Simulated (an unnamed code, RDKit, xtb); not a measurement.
# C2H7NO2Si2: which of the isomers drawn lies lowest?

A sample of isomers of C2H7NO2Si2 is drawn. Aim: find which of them has the lowest free energy at 298.15 K, then its properties. The sample is small against all isomers, and the most stable one of this formula need not be in it.

Plan: many cheap relaxations first (GFN2-xTB), then density-functional screening, relaxation at B3LYP-D3(BJ)/def2-SVP, vibrations (at GFN2-xTB) and a final energy. The numbers are computed, not measured.

## Step 1: Drawing up candidates

Isomers were taken from a list of plausible structures; this is a sample, not all of them. That gives 3 candidates.

| label | SMILES | spin |
| --- | --- | --- |
| c091 | O=C[SiH2]N([SiH3])C=O | singlet |
| c186 | O=C[SiH](C=O)N[SiH3] | singlet |
| c887 | O=C[SiH2]N[SiH2]C=O | singlet |

Candidates are built by distance geometry, with a force field where one applies, in up to four conformers (letters a to d).

## Step 2: First filter: tight binding

All 11 starts are relaxed the same way. One of them, c887a (taken from a list of positional isomers, embedded by distance geometry and MMFF94), in full:

start.xyz

```xyz
14
c887a
C      2.040077    -0.336079     1.692291
C     -0.563097    -1.400029    -0.164778
N      2.246915    -0.706669    -1.250511
O      2.148336    -1.535849     1.856001
O     -0.855159    -0.516013     0.604623
Si     2.357874     0.399614     0.029764
Si     0.535588    -1.048627    -1.591316
H      1.723232     0.300805     2.526326
H      3.751582     0.913057    -0.064902
H      1.523709     1.592647    -0.340802
H      2.669423    -1.609916    -0.874301
H      0.053973     0.102034    -2.393896
H      0.569736    -2.188194    -2.540415
H     -0.900839    -2.417097    -0.041616
```

Started as:

```bash
$ xtb start.xyz --gfn 2 --opt
```

The log of the run, cut to the lines that bear on the results:

```text
* xtb version 6.7.1
[...]
          :  # basis functions                  47          :
[...]
          :  # electrons                        40          :
[...]
          :  Hamiltonian                  GFN2-xTB          :
[...]
          :  net charge                          0          :
          :  unpaired electrons                  0          :
[...]
   *** convergence criteria satisfied after 13 iterations ***
[...]
   *** GEOMETRY OPTIMIZATION CONVERGED AFTER 50 ITERATIONS ***
[...]
   *** convergence criteria satisfied after 3 iterations ***
[...]
         ::                     SUMMARY                     ::
         :::::::::::::::::::::::::::::::::::::::::::::::::::::
         :: total energy             -22.331578923556 Eh    ::
         :: gradient norm              0.000428528156 Eh/a0 ::
         :: HOMO-LUMO gap              2.040144390648 eV    ::
         ::.................................................::
         :: SCC energy               -22.543409201872 Eh    ::
         :: -> isotropic ES            0.070176711789 Eh    ::
         :: -> anisotropic ES          0.003281936875 Eh    ::
         :: -> anisotropic XC         -0.000027748034 Eh    ::
         :: -> dispersion             -0.012137610570 Eh    ::
         :: repulsion energy           0.211830278316 Eh    ::
         :: add. restraining           0.000000000000 Eh    ::
         :: total charge               0.000000000000 e     ::
         :::::::::::::::::::::::::::::::::::::::::::::::::::::
[...]
        20        2.0000           -0.3666376              -9.9767 (HOMO)
        21                         -0.2916637              -7.9366 (LUMO)
[...]
     #   Z          covCN         q      C6AA      α(0)
     1   6 C        2.651     0.106    25.633     8.283
     2   6 C        2.650     0.107    25.628     8.282
     3   7 N        2.500    -0.401    30.466     8.197
     4   8 O        0.867    -0.326    20.249     6.033
     5   8 O        0.866    -0.326    20.257     6.035
     6  14 Si       3.663     0.476    97.999    18.973
     7  14 Si       3.664     0.477    97.982    18.971
     8   1 H        0.922     0.010     2.884     2.656
     9   1 H        0.916    -0.092     5.289     3.597
    10   1 H        0.920    -0.048     4.054     3.149
    11   1 H        0.862     0.148     1.415     1.864
    12   1 H        0.915    -0.092     5.307     3.603
    13   1 H        0.920    -0.048     4.046     3.146
    14   1 H        0.922     0.010     2.888     2.658
[...]
molecular dipole:
                 x           y           z       tot (Debye)
 q only:        0.624       0.262      -0.930
   full:        0.362       0.156      -0.538       1.696
molecular quadrupole (traceless):
[...]
          | TOTAL ENERGY              -22.331578923556 Eh   |
          | GRADIENT NORM               0.000428528156 Eh/α |
          | HOMO-LUMO GAP               2.040144390648 eV   |
           -------------------------------------------------
[...]
```

## Step 3: Distinct minima at GFN2-xTB

11 of the 11 relaxations converged; 3 ended on a minimum already found. 8 distinct structures remain:

| label | start | SMILES after | spin | energy (kcal/mol) |
| --- | --- | --- | --- | --- |
| c091a | drawn | O=C[SiH2]N([SiH3])C=O | singlet | 0.0 |
| c091b | drawn | O=C[SiH2]N([SiH3])C=O | singlet | 0.8 |
| c091c | drawn | O=C[SiH2]N([SiH3])C=O | singlet | 1.1 |
| c887a | drawn | O=C[SiH2]N[SiH2]C=O | singlet | 31.7 |
| c887d | drawn | O=C[SiH2]N[SiH2]C=O | singlet | 32.7 |
| c186a | drawn | O=C[SiH](C=O)N[SiH3] | singlet | 36.8 |
| c186c | drawn | O=C[SiH](C=O)N[SiH3] | singlet | 37.8 |
| c186d | drawn | O=C[SiH](C=O)N[SiH3] | singlet | 37.9 |

## Step 4: Single points on the low minima

A choice of the minima (the low ones first, few conformers of a pattern, up to a cap) and the lowest that fell apart get a single point at r2SCAN-D4/def2-SVP on the tight-binding geometry, and one at HF/STO-3G for comparison. The lowest singlets are also tried as triplets at the same geometry (label ending in t). Within 40 kcal/mol but not screened, among others: c091c, c186d. The first, c091a:

input.yaml

```yaml
basis:
  gaussian: {orbitals: def2-SVP}
crystal:
  periodic: [false, false, false]
  atoms:
    - symbol: C
      position_ang: [3.008037, 2.200613, -0.767532]
    - symbol: C
      position_ang: [1.294210, 1.611871, 1.675838]
    - symbol: N
      position_ang: [0.552866, 1.396875, 0.591677]
    - symbol: O
      position_ang: [3.428988, 1.076921, -0.876815]
    - symbol: O
      position_ang: [2.136251, 2.490943, 1.680894]
    - symbol: Si
      position_ang: [1.132846, 2.566957, -0.621008]
    - symbol: Si
      position_ang: [-0.617990, 0.106644, 0.422741]
    - symbol: H
      position_ang: [3.721294, 3.045301, -0.695693]
    - symbol: H
      position_ang: [0.830276, 3.921066, -0.188070]
    - symbol: H
      position_ang: [0.416026, 2.156139, -1.827606]
    - symbol: H
      position_ang: [-1.803184, 0.732578, -0.159883]
    - symbol: H
      position_ang: [-0.869236, -0.376896, 1.779527]
    - symbol: H
      position_ang: [-0.045281, -0.925721, -0.436385]
    - symbol: H
      position_ang: [1.106147, 0.974571, 2.547986]
scf: {lower_state_search: "off"}
output: {orbitals: {seedname: orbitals}}
total_charge: 0
hamiltonian: {xc: {name: r2SCAN}, dispersion: d4}
```

Started as:

```bash
$ dft run input.yaml --threads 2 --pin off --max-ram 5220MiB --events-out events.jsonl --progress --plain --runs-dir runs
```

The log of the run, cut to the lines that bear on the results:

```text
Warning: RAYON_NUM_THREADS=2 ignored (pool sized by the plan → 2); use --threads N
Functional definition: r2SCAN
  name "r2SCAN"
[...]
1572 factors; their error is unknown
[...]
mean field -23511.14834996 eV, -864.0187654323 hartree, gradient 3.9e-6 eV, S^2 0.000000; 0 other end points of the search recorded, 0 dependent functions left out
reference -23511.14836109 eV, -864.0187658414 hartree; 35, 35 occupied and 106, 106 virtual orbitals, 1572 factors
Total energy: -23511.25239337 eV, -864.0225889572 hartree
Checks for a lower state left out: stability, starts, cluster_reference, orbital_swaps, neighbouring_geometries, increment
```

Run time: 2.6 s. Hardware: 2 threads of Intel Xeon 6975P-C (Granite Rapids), shared host; peak memory 0.2 GiB.

Relative energies in kcal/mol, each column from its lowest structure that stays in one piece:

| label | SMILES | spin | GFN2-xTB | HF/STO-3G | r2SCAN-D4/def2-SVP |
| --- | --- | --- | --- | --- | --- |
| c091a | O=C[SiH2]N([SiH3])C=O | singlet | 0.0 | 0.8 | 0.0 |
| c091b | O=C[SiH2]N([SiH3])C=O | singlet | 0.8 | 0.0 | 0.6 |
| c887d | O=C[SiH2]N[SiH2]C=O | singlet | 32.7 | 9.3 | 13.4 |
| c887a | O=C[SiH2]N[SiH2]C=O | singlet | 31.7 | 12.6 | 15.2 |
| c186c | O=C[SiH](C=O)N[SiH3] | singlet | 37.8 | 6.4 | 15.7 |
| c186a | O=C[SiH](C=O)N[SiH3] | singlet | 36.8 | 9.6 | 16.8 |
| c091at | O=C[SiH2]N([SiH3])C=O | triplet | – | – | 59.4 |
| c887dt | O=C[SiH2]N[SiH2]C=O | triplet | – | – | 69.5 |

Measured from c091a, GFN2-xTB misplaces c186c by 22 kcal/mol against r2SCAN-D4/def2-SVP, so minima dropped on its energies alone could hide the lowest isomer.

## Step 5: Refinement at B3LYP-D3(BJ)/def2-SVP

3 candidates are relaxed at B3LYP-D3(BJ)/def2-SVP (chosen among the lowest in one piece, one conformer a pattern). The first, c091a:

input.yaml

```yaml
crystal:
  periodic: [false, false, false]
  atoms:
    - {symbol: C, position_ang: [3.008037, 2.200613, -0.767532]}
    - {symbol: C, position_ang: [1.294210, 1.611871, 1.675838]}
    - {symbol: "N", position_ang: [0.552866, 1.396875, 0.591677]}
    - {symbol: O, position_ang: [3.428988, 1.076921, -0.876815]}
    - {symbol: O, position_ang: [2.136251, 2.490943, 1.680894]}
    - {symbol: Si, position_ang: [1.132846, 2.566957, -0.621008]}
    - {symbol: Si, position_ang: [-0.617990, 0.106644, 0.422741]}
    - {symbol: H, position_ang: [3.721294, 3.045301, -0.695693]}
    - {symbol: H, position_ang: [0.830276, 3.921066, -0.188070]}
    - {symbol: H, position_ang: [0.416026, 2.156139, -1.827606]}
    - {symbol: H, position_ang: [-1.803184, 0.732578, -0.159883]}
    - {symbol: H, position_ang: [-0.869236, -0.376896, 1.779527]}
    - {symbol: H, position_ang: [-0.045281, -0.925721, -0.436385]}
    - {symbol: H, position_ang: [1.106147, 0.974571, 2.547986]}
basis:
  gaussian:
    orbitals: def2-SVP
magnetization:
  spin_polarized: false
hamiltonian:
  xc: {name: B3LYP}
  dispersion: d3bj
scf:
  lower_state_search: off
relax:
  f_tol: 0.006
```

Started as:

```bash
$ dft run input.yaml --threads 2 --pin off --max-ram 5220MiB --events-out events.jsonl --progress --plain --runs-dir runs
```

The log of the run:

```text
Warning: RAYON_NUM_THREADS=2 ignored (pool sized by the plan → 2); use --threads N
The last accepted step is kept in runs//last_step.txt (removed where the run ends without a failure and the disk answers)
Functional definition: B3LYP
  name "B3LYP"
  parameter a0 = 0.2
  parameter ax = 0.72
  parameter ac = 0.81
  exchange = (1 - a0 - ax)*slater_x + ax*b88_x + a0*exact_x
  correlation = (1 - ac)*vwn_rpa_c + ac*lyp_c
these checks for a lower state are left out or cut short: stability, starts, cluster_reference, orbital_swaps, neighbouring_geometries, increment
1495 factors; integrals over basis functions are off by at most 5.1e-4 eV
mean field evaluation 1: about -23509.6326 eV, gradient 6.5e1 eV
mean field evaluation 2: about -23492.9483 eV, gradient 1.1e2 eV
mean field evaluation 4: about -23517.5899 eV, gradient 9.1e0 eV
mean field evaluation 8: about -23517.7774 eV, gradient 4.2e-1 eV
mean field evaluation 16: about -23517.7777 eV, gradient 1.7e-5 eV
mean field -23517.77770533 eV, -864.2623897486 hartree, gradient 3.7e-6 eV, S^2 0.000000; 0 other end points of the search recorded, 0 dependent functions left out
the calculation of the forces begins
reference -23517.77798577 eV, -864.2624000546 hartree; 35, 35 occupied and 106, 106 virtual orbitals, 1495 factors
relax step   1: F+E_penalty+E_count = -23518.48551923 eV  Δ(F+E_penalty+E_count) = +0.000e0 eV  max|allowed force component| = 9.677e-1 eV/Å  Δτ_max = 0.0000 Å  (16 SCF iters, accepted)
these checks for a lower state are left out or cut short: stability, starts, cluster_reference, orbital_swaps, neighbouring_geometries, increment
1495 factors; integrals over basis functions are off by at most 5.3e-4 eV
mean field -23517.96712441 eV, -864.2693507714 hartree, gradient 3.1e-6 eV, S^2 0.000000; 0 other end points of the search recorded, 0 dependent functions left out
the calculation of the forces begins
reference -23517.96740485 eV, -864.2693610775 hartree; 35, 35 occupied and 106, 106 virtual orbitals, 1495 factors
relax step   2: F+E_penalty+E_count = -23518.66046069 eV  Δ(F+E_penalty+E_count) = -1.749e-1 eV  max|allowed force component| = 5.910e-1 eV/Å  Δτ_max = 0.1229 Å  (21 SCF iters, accepted)
these checks for a lower state are left out or cut short: stability, starts, cluster_reference, orbital_swaps, neighbouring_geometries, increment
1495 factors; integrals over basis functions are off by at most 5.6e-4 eV
mean field evaluation 32: about -23517.9273 eV, gradient 2.3e-6 eV
mean field -23517.92727176 eV, -864.2678862135 hartree, gradient 2.5e-6 eV, S^2 0.000000; 0 other end points of the search recorded, 0 dependent functions left out
the calculation of the forces begins
reference -23517.92755280 eV, -864.2678965417 hartree; 35, 35 occupied and 106, 106 virtual orbitals, 1495 factors
relax step   3: F+E_penalty+E_count = -23518.61699273 eV  Δ(F+E_penalty+E_count) = +4.347e-2 eV  max|allowed force component| = 1.183e0 eV/Å  Δτ_max = 0.0992 Å  (21 SCF iters, rejected (line search))
[... from here on, the SCF cycles and remarks between the steps are left out ...]
relax step   4: F+E_penalty+E_count = -23518.68351822 eV  Δ(F+E_penalty+E_count) = -2.306e-2 eV  max|allowed force component| = 2.884e-1 eV/Å  Δτ_max = 0.0483 Å  (23 SCF iters, accepted)
relax step   5: F+E_penalty+E_count = -23518.69132579 eV  Δ(F+E_penalty+E_count) = -7.808e-3 eV  max|allowed force component| = 2.190e-1 eV/Å  Δτ_max = 0.0455 Å  (22 SCF iters, accepted)
relax step   6: F+E_penalty+E_count = -23518.69293244 eV  Δ(F+E_penalty+E_count) = -1.607e-3 eV  max|allowed force component| = 1.153e-1 eV/Å  Δτ_max = 0.0342 Å  (22 SCF iters, accepted)
relax step   7: F+E_penalty+E_count = -23518.69484243 eV  Δ(F+E_penalty+E_count) = -1.910e-3 eV  max|allowed force component| = 8.730e-2 eV/Å  Δτ_max = 0.0294 Å  (23 SCF iters, accepted)
relax step   8: F+E_penalty+E_count = -23518.69536669 eV  Δ(F+E_penalty+E_count) = -5.243e-4 eV  max|allowed force component| = 4.594e-2 eV/Å  Δτ_max = 0.0127 Å  (23 SCF iters, accepted)
relax step   9: F+E_penalty+E_count = -23518.69607734 eV  Δ(F+E_penalty+E_count) = -7.106e-4 eV  max|allowed force component| = 3.432e-2 eV/Å  Δτ_max = 0.0437 Å  (22 SCF iters, accepted)
relax step  10: F+E_penalty+E_count = -23518.69638538 eV  Δ(F+E_penalty+E_count) = -3.080e-4 eV  max|allowed force component| = 3.604e-2 eV/Å  Δτ_max = 0.0250 Å  (23 SCF iters, accepted)
relax step  11: F+E_penalty+E_count = -23518.69649282 eV  Δ(F+E_penalty+E_count) = -1.074e-4 eV  max|allowed force component| = 3.461e-2 eV/Å  Δτ_max = 0.0381 Å  (23 SCF iters, accepted)
relax step  12: F+E_penalty+E_count = -23518.69664132 eV  Δ(F+E_penalty+E_count) = -1.485e-4 eV  max|allowed force component| = 1.375e-2 eV/Å  Δτ_max = 0.0054 Å  (17 SCF iters, accepted)
relax step  13: F+E_penalty+E_count = -23518.69668966 eV  Δ(F+E_penalty+E_count) = -4.835e-5 eV  max|allowed force component| = 8.003e-3 eV/Å  Δτ_max = 0.0022 Å  (16 SCF iters, accepted)
relax step  14: F+E_penalty+E_count = -23518.69674540 eV  Δ(F+E_penalty+E_count) = -5.573e-5 eV  max|allowed force component| = 1.009e-2 eV/Å  Δτ_max = 0.0125 Å  (15 SCF iters, accepted)
relax step  15: F+E_penalty+E_count = -23518.69676769 eV  Δ(F+E_penalty+E_count) = -2.229e-5 eV  max|allowed force component| = 7.709e-3 eV/Å  Δτ_max = 0.0090 Å  (14 SCF iters, accepted)
relax step  16: F+E_penalty+E_count = -23518.69677929 eV  Δ(F+E_penalty+E_count) = -1.160e-5 eV  max|allowed force component| = 1.119e-2 eV/Å  Δτ_max = 0.0091 Å  (16 SCF iters, accepted)
relax step  17: F+E_penalty+E_count = -23518.69678756 eV  Δ(F+E_penalty+E_count) = -8.265e-6 eV  max|allowed force component| = 6.736e-3 eV/Å  Δτ_max = 0.0054 Å  (16 SCF iters, accepted)
these checks for a lower state are left out or cut short: stability, starts, cluster_reference, orbital_swaps, neighbouring_geometries, increment
1495 factors; integrals over basis functions are off by at most 5.8e-4 eV
mean field evaluation 128: about -23518.0066 eV, gradient 4.9e-5 eV
mean field -23518.00658400 eV, -864.2708008846 hartree, gradient 1.7e-6 eV, S^2 0.000000; 0 other end points of the search recorded, 0 dependent functions left out
the calculation of the forces begins
reference -23518.00686333 eV, -864.2708111498 hartree; 35, 35 occupied and 106, 106 virtual orbitals, 1495 factors
relax step  18: F+E_penalty+E_count = -23518.69679598 eV  Δ(F+E_penalty+E_count) = -8.423e-6 eV  max|allowed force component| = 2.780e-3 eV/Å  Δτ_max = 0.0032 Å  (15 SCF iters, accepted)
Total energy: -23518.69707531 eV, -864.2961759723 hartree
Atom 0 at     3.076346     2.242849    -0.836186 Å, force     0.000566    -0.001902     0.001403 eV/Å
Atom 1 at     1.273052     1.633958     1.816288 Å, force     0.002481    -0.002780     0.002675 eV/Å
Atom 2 at     0.596018     1.406867     0.641711 Å, force    -0.000831     0.001972     0.000576 eV/Å
Atom 3 at     3.488047     1.129007    -1.067790 Å, force    -0.000382     0.001782     0.000472 eV/Å
Atom 4 at     2.143968     2.480625     1.907434 Å, force    -0.000124     0.001488    -0.000956 eV/Å
Atom 5 at     1.176245     2.511942    -0.646972 Å, force     0.000536    -0.000074    -0.001289 eV/Å
Atom 6 at    -0.629206     0.137399     0.427687 Å, force    -0.000245    -0.000689    -0.001077 eV/Å
Atom 7 at     3.787631     3.104595    -0.708771 Å, force    -0.000577    -0.000640    -0.001325 eV/Å
Atom 8 at     0.800624     3.920711    -0.359902 Å, force    -0.000080     0.000278     0.000495 eV/Å
Atom 9 at     0.489965     2.029116    -1.877425 Å, force    -0.000602     0.000052    -0.000685 eV/Å
Atom 10 at    -1.906078     0.748580    -0.029790 Å, force     0.000451    -0.000340     0.000234 eV/Å
Atom 11 at    -0.807330    -0.504002     1.758407 Å, force     0.000187     0.000011    -0.000384 eV/Å
Atom 12 at    -0.172585    -0.858513    -0.576543 Å, force     0.000050     0.000561     0.000300 eV/Å
Atom 13 at     0.974551     0.994728     2.677523 Å, force    -0.001430     0.000283    -0.000439 eV/Å
Dipole moment:    -0.591526    -0.025166    -0.042920 e Å
Checks for a lower state left out: stability, starts, cluster_reference, orbital_swaps, neighbouring_geometries, increment
```

Wall time 64 s (2 threads of Intel Xeon 6975P-C (Granite Rapids), shared host); peak memory 0.38 GiB.

Energy change by step (eV): 0.0000, -0.1749, -0.1315, -0.1980, -0.2058, -0.2074, -0.2093, -0.2098, -0.2106, -0.2109, -0.2110, -0.2111, -0.2112, -0.2112, -0.2112, -0.2113, -0.2113, -0.2113.

After the run. Bond lengths: C2–N3 1.375 Å, C1–O4 1.210 Å, C2–O5 1.218 Å, C1–Si6 1.928 Å, N3–Si6 1.794 Å, N3–Si7 1.777 Å, C1–H8 1.125 Å, Si6–H9 1.486 Å, Si6–H10 1.489 Å, Si7–H11 1.488 Å, Si7–H12 1.488 Å, Si7–H13 1.486 Å, C2–H14 1.113 Å. Some angles: C2–N3–Si6 110.7°, C2–N3–Si7 124.1°, Si6–N3–Si7 125.2°, N3–C2–O5 122.1°, O4–C1–Si6 118.9°, C1–Si6–N3 107.7°, N3–C2–H14 115.7°, O5–C2–H14 122.2°, O4–C1–H8 120.8°, Si6–C1–H8 120.3°.

## Step 6: Ranking at B3LYP-D3(BJ)/def2-SVP

| label | spin | r2SCAN-D4/def2-SVP (kcal/mol) | B3LYP-D3(BJ)/def2-SVP, relaxed (kcal/mol) | time |
| --- | --- | --- | --- | --- |
| c091a | singlet | 0.0 | 0.0 | 64 s |
| c887d | singlet | 13.4 | 12.9 | 33 s |
| c186c | singlet | 15.7 | 16.0 | 89 s |

c091a: Bond lengths: C2–N3 1.375 Å, C1–O4 1.210 Å, C2–O5 1.218 Å, C1–Si6 1.928 Å, N3–Si6 1.794 Å, N3–Si7 1.777 Å, C1–H8 1.125 Å, Si6–H9 1.486 Å, Si6–H10 1.489 Å, Si7–H11 1.488 Å, Si7–H12 1.488 Å, Si7–H13 1.486 Å, C2–H14 1.113 Å. Some angles: C2–N3–Si6 110.7°, C2–N3–Si7 124.1°, Si6–N3–Si7 125.2°, N3–C2–O5 122.1°, O4–C1–Si6 118.9°, C1–Si6–N3 107.7°, N3–C2–H14 115.7°, O5–C2–H14 122.2°, O4–C1–H8 120.8°, Si6–C1–H8 120.3°.

c887d: Bond lengths: C1–O4 1.215 Å, C2–O5 1.216 Å, C1–Si6 1.943 Å, N3–Si6 1.745 Å, C2–Si7 1.930 Å, N3–Si7 1.722 Å, C1–H8 1.127 Å, Si6–H9 1.488 Å, Si6–H10 1.488 Å, N3–H11 1.026 Å, Si7–H12 1.494 Å, Si7–H13 1.494 Å, C2–H14 1.124 Å. Some angles: O4–C1–Si6 120.3°, O5–C2–Si7 118.9°, C1–Si6–N3 98.1°, Si6–N3–Si7 133.1°, C2–Si7–N3 102.2°, O4–C1–H8 118.9°, Si6–C1–H8 120.8°, O5–C2–H14 119.1°, Si7–C2–H14 122.0°, C1–Si6–H9 106.6°.

c186c: Bond lengths: C1–O4 1.212 Å, C2–O5 1.211 Å, C1–Si6 1.935 Å, C2–Si6 1.932 Å, N3–Si6 1.726 Å, N3–Si7 1.744 Å, C1–H8 1.124 Å, Si6–H9 1.490 Å, C2–H10 1.128 Å, N3–H11 1.024 Å, Si7–H12 1.493 Å, Si7–H13 1.491 Å, Si7–H14 1.492 Å. Some angles: O4–C1–Si6 119.1°, O5–C2–Si6 119.1°, C1–Si6–C2 105.3°, C1–Si6–N3 102.4°, C2–Si6–N3 115.4°, Si6–N3–Si7 131.4°, O4–C1–H8 120.2°, Si6–C1–H8 120.6°, O5–C2–H10 120.5°, Si6–C2–H10 120.3°.

(Part 1 of 2 ends here.)
